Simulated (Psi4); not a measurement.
**DSD-PBEP86/cc-pVDZ (density fitting for correlation) run of AlCNClOF (SMILES O=C=[N][Al]([F])[Cl])**

Aim: the vertical singlet–triplet gap of AlCNClOF at DSD-PBEP86/cc-pVDZ (density fitting for correlation), from 2 runs. 

The calculation is run with Psi4 1.11.

4 further runs of the same task are left out: 3 that didn't finish, 1 set aside as unsound or not needed. Runs told in other sessions of the task aren't counted.

## (1) The system as given

AlCNClOF has 6 atoms, charge 0, and is taken as a singlet. SMILES: `O=C=[N][Al]([F])[Cl]`. The shape is that of a PBE0-D4/def2-TZVP optimisation. This is one conformer, not always the lowest.

Bond lengths: O1–C2 1.162 Å, C2–N3 1.197 Å, N3–Al4 1.741 Å, Al4–F5 1.632 Å, Al4–Cl6 2.064 Å. Angles: O1–C2–N3 179.5°, C2–N3–Al4 174.7°, N3–Al4–F5 119.2°, N3–Al4–Cl6 121.4°, F5–Al4–Cl6 119.4°.

## (2) A single-point energy at DSD-PBEP86/cc-pVDZ (density fitting for correlation)

calclfno.xyz reads:

```xyz
6
CAlClFNO
O     -1.726000    -0.301300     2.353900
C     -1.034500    -0.244700     1.421600
N     -0.321400    -0.196300     0.461800
Al     0.694800     0.033100    -0.933400
F      1.379200    -1.268200    -1.642400
Cl     1.050000     1.913400    -1.707800
```

run_ase.py reads:

```python
import numpy as np
from ase.calculators.psi4 import Psi4
from ase.io import read

mol = read('calclfno.xyz')
calc = Psi4(atoms=mol, method='dsd-pbep86', basis='cc-pVDZ', memory='2200MB', num_threads=1, charge=0, multiplicity=1, label='calclfno')
calc.psi4.set_options({'puream': True, 'e_convergence': 1e-09, 'd_convergence': 1e-08, 'scf_type': 'pk', 'dft_radial_points': 99, 'dft_spherical_points': 590, 'num_frozen_docc': 14})
mol.calc = calc

print(f'energy: {mol.get_potential_energy():.6f} eV')
```

Run with:

```bash
python run_ase.py
```

calclfno.dat, shortened:

```text
[...]
  Running in c1 symmetry.
[...]
  Nuclear repulsion =  298.716656571062970
[...]
  Multiplicity = 1
[...]
  Nalpha       = 30
  Nbeta        = 30
[...]
    Number of basis functions: 92
[...]
   @RKS iter   1:  -969.08546353898191   -9.46058e-01   7.19296e-03 ADIIS/DIIS
[...]
   @RKS iter  13:  -969.25042505902104   -2.27374e-13   3.43684e-09 DIIS
[...]
    Orbital Energies [Eh]
    ---------------------
    Doubly Occupied:
       1A   -103.691954     2A    -57.729867     3A    -25.727369
       4A    -20.130172     5A    -15.161003     6A    -11.046335
       7A    -10.194584     8A     -7.758567     9A     -7.755602
      10A     -7.755195    11A     -4.733805    12A     -3.129701
      13A     -3.128349    14A     -3.127620    15A     -1.437881
      16A     -1.363700    17A     -1.156735    18A     -1.019325
      19A     -0.723582    20A     -0.660156    21A     -0.617034
      22A     -0.602362    23A     -0.601619    24A     -0.574817
      25A     -0.574558    26A     -0.513389    27A     -0.453862
      28A     -0.450756    29A     -0.421387    30A     -0.415340
[...]
  @RKS Final Energy:  -969.25042505902104
   => Energetics <=
    Nuclear Repulsion Energy =            298.7166565710629698
    One-Electron Energy =               -1934.7782049941620244
    Two-Electron Energy =                 689.0776553909176982
    DFT Exchange-Correlation Energy =     -22.2665320268396556
    Empirical Dispersion Energy =           0.0000000000000000
    VV10 Nonlocal Energy =                  0.0000000000000000
    Total Energy =                       -969.2504250590210404
[...]
 Multipole Moments:
 ------------------------------------------------------------------------------------
     Multipole            Electronic (a.u.)      Nuclear  (a.u.)        Total (a.u.)
 ------------------------------------------------------------------------------------
 L = 1.  Multiply by 2.5417464519 to convert [e a0] to [Debye]
 Dipole X            :          2.1270093           -2.0728114            0.0541979
 Dipole Y            :          0.0212494            0.1651548            0.1864042
 Dipole Z            :         -2.8449778            2.7443706           -0.1006072
 Magnitude           :                                                    0.2186453
[...]
```

On the terminal:

```text
energy: -26386.465797 eV
```

It took 21 s on 1 thread of Intel Xeon Platinum 8488C (Sapphire Rapids), shared host; peak memory 1.1 GiB.

## (3) The triplet at the same level

input.json reads:

```json
{
  "schema_name": "qcschema_input",
  "schema_version": 1,
  "molecule": {
    "schema_name": "qcschema_molecule",
    "schema_version": 2,
    "symbols": ["O", "C", "N", "Al", "F", "Cl"],
    "geometry": [-3.26166729, -0.56937448, 4.44822632, -1.95492168, -0.46241598, 2.68643466, -0.60735798, -0.37095324, 0.87267552, 1.31298171, 0.06254993, -1.76387036, 2.60631027, -2.39655067, -3.10368619, 1.98421243, 3.61580197, -3.22727428],
    "molecular_charge": 0,
    "molecular_multiplicity": 3,
    "fix_symmetry": "c1"
  },
  "driver": "energy",
  "model": {
    "method": "dsd-pbep86",
    "basis": "cc-pVDZ"
  },
  "keywords": {
    "reference": "uks",
    "puream": true,
    "e_convergence": 1e-09,
    "d_convergence": 1e-08,
    "scf_type": "pk",
    "dft_radial_points": 99,
    "dft_spherical_points": 590,
    "num_frozen_docc": 14,
    "maxiter": 100
  }
}
```

Run with:

```bash
psi4 --qcschema input.json -n 1 --memory 2200MB
```

stdout, shortened:

```text
[...]
  Running in c1 symmetry.
[...]
  Nuclear repulsion =  298.716656658185627
[...]
  Multiplicity = 3
[...]
  Nalpha       = 31
  Nbeta        = 29
[...]
    Number of basis functions: 92
[...]
   @UKS iter   1:  -968.73061395242280   -5.91208e-01   7.40739e-03 ADIIS/DIIS
[...]
   @UKS iter  26:  -969.01395528681394   -1.61435e-11   7.80153e-09 DIIS
[...]
   @S^2 Observed:                2.078838295E+00
[...]
    Orbital Energies [Eh]
    ---------------------
    Alpha Occupied:
       1A   -103.672562     2A    -57.691063     3A    -25.704142
       4A    -20.214419     5A    -15.273888     6A    -11.023567
       7A    -10.175048     8A     -7.738868     9A     -7.736258
      10A     -7.735993    11A     -4.700142    12A     -3.097365
      13A     -3.095115    14A     -3.094631    15A     -1.441661
      16A     -1.416284    17A     -1.246755    18A     -1.000402
      19A     -0.794417    20A     -0.728595    21A     -0.691126
      22A     -0.689140    23A     -0.599246    24A     -0.568791
      25A     -0.560116    26A     -0.547098    27A     -0.522988
      28A     -0.492600    29A     -0.436202    30A     -0.429694
      31A     -0.158093
[...]
  @UKS Final Energy:  -969.01395528681394
   => Energetics <=
    Nuclear Repulsion Energy =            298.7166566581856273
    One-Electron Energy =               -1934.3279912438838437
    Two-Electron Energy =                 688.8565347291189482
    DFT Exchange-Correlation Energy =     -22.2591554302347205
    Empirical Dispersion Energy =           0.0000000000000000
    VV10 Nonlocal Energy =                  0.0000000000000000
    Total Energy =                       -969.0139552868139390
  UHF NO Occupations:
  HONO-2 :   29  A 1.9672872
  HONO-1 :   30  A 1.0000000
[...]
 Multipole Moments:
 ------------------------------------------------------------------------------------
     Multipole            Electronic (a.u.)      Nuclear  (a.u.)        Total (a.u.)
 ------------------------------------------------------------------------------------
 L = 1.  Multiply by 2.5417464519 to convert [e a0] to [Debye]
 Dipole X            :          1.3618557           -2.0728114           -0.7109557
 Dipole Y            :         -0.2018779            0.1651548           -0.0367230
 Dipole Z            :         -1.7892661            2.7443706            0.9551044
 Magnitude           :                                                    1.1912309
[...]
```

The result, in JSON:

```text
{
 "driver": "energy",
 "model": {
  "method": "dsd-pbep86",
  "basis": "cc-pVDZ"
 },
 "success": true,
 "return_result": -969.4287046104155,
 "properties": {
  "calcinfo_nbasis": 92,
  "calcinfo_nmo": 92,
  "calcinfo_nalpha": 31,
  "calcinfo_nbeta": 29,
  "calcinfo_natom": 6,
  "nuclear_repulsion_energy": 298.7166566581856,
  "return_energy": -969.4287046104155,
  "scf_one_electron_energy": -1934.3279912438838,
  "scf_two_electron_energy": 688.856534729119,
  "scf_xc_energy": -22.25915543023472,
  "scf_dipole_moment": [-0.710955656290408, -0.036723046243327895, 0.9551044253125287],
  "scf_total_energy": -969.0139552868139,
  "scf_iterations": 26
 }
}
```

Wall time 37 s (1 thread of Intel Xeon Platinum 8488C (Sapphire Rapids), shared host); peak memory 1.1 GiB.

## (4) Results

At DSD-PBEP86/cc-pVDZ (density fitting for correlation), 14 core orbitals frozen:

```
                                                         quantity          value
                                            singlet: total energy  -969.68474 Eh
                       singlet: HOMO energy (SCF part's orbitals)      -11.30 eV
                       singlet: LUMO energy (SCF part's orbitals)        0.77 eV
                     singlet: HOMO–LUMO gap (SCF part's orbitals)       12.07 eV
                                            triplet: total energy  -969.42870 Eh
triplet: HOMO energy (SCF part's orbitals) (highest over α and β)       -4.30 eV
 triplet: LUMO energy (SCF part's orbitals) (lowest over α and β)       -4.18 eV
                                                    triplet: ⟨S²⟩          2.079
                 vertical energy of the triplet above the singlet       6.967 eV
```

**Reading.** At this shape the triplet lies 6.97 eV (672 kJ/mol) above the singlet.
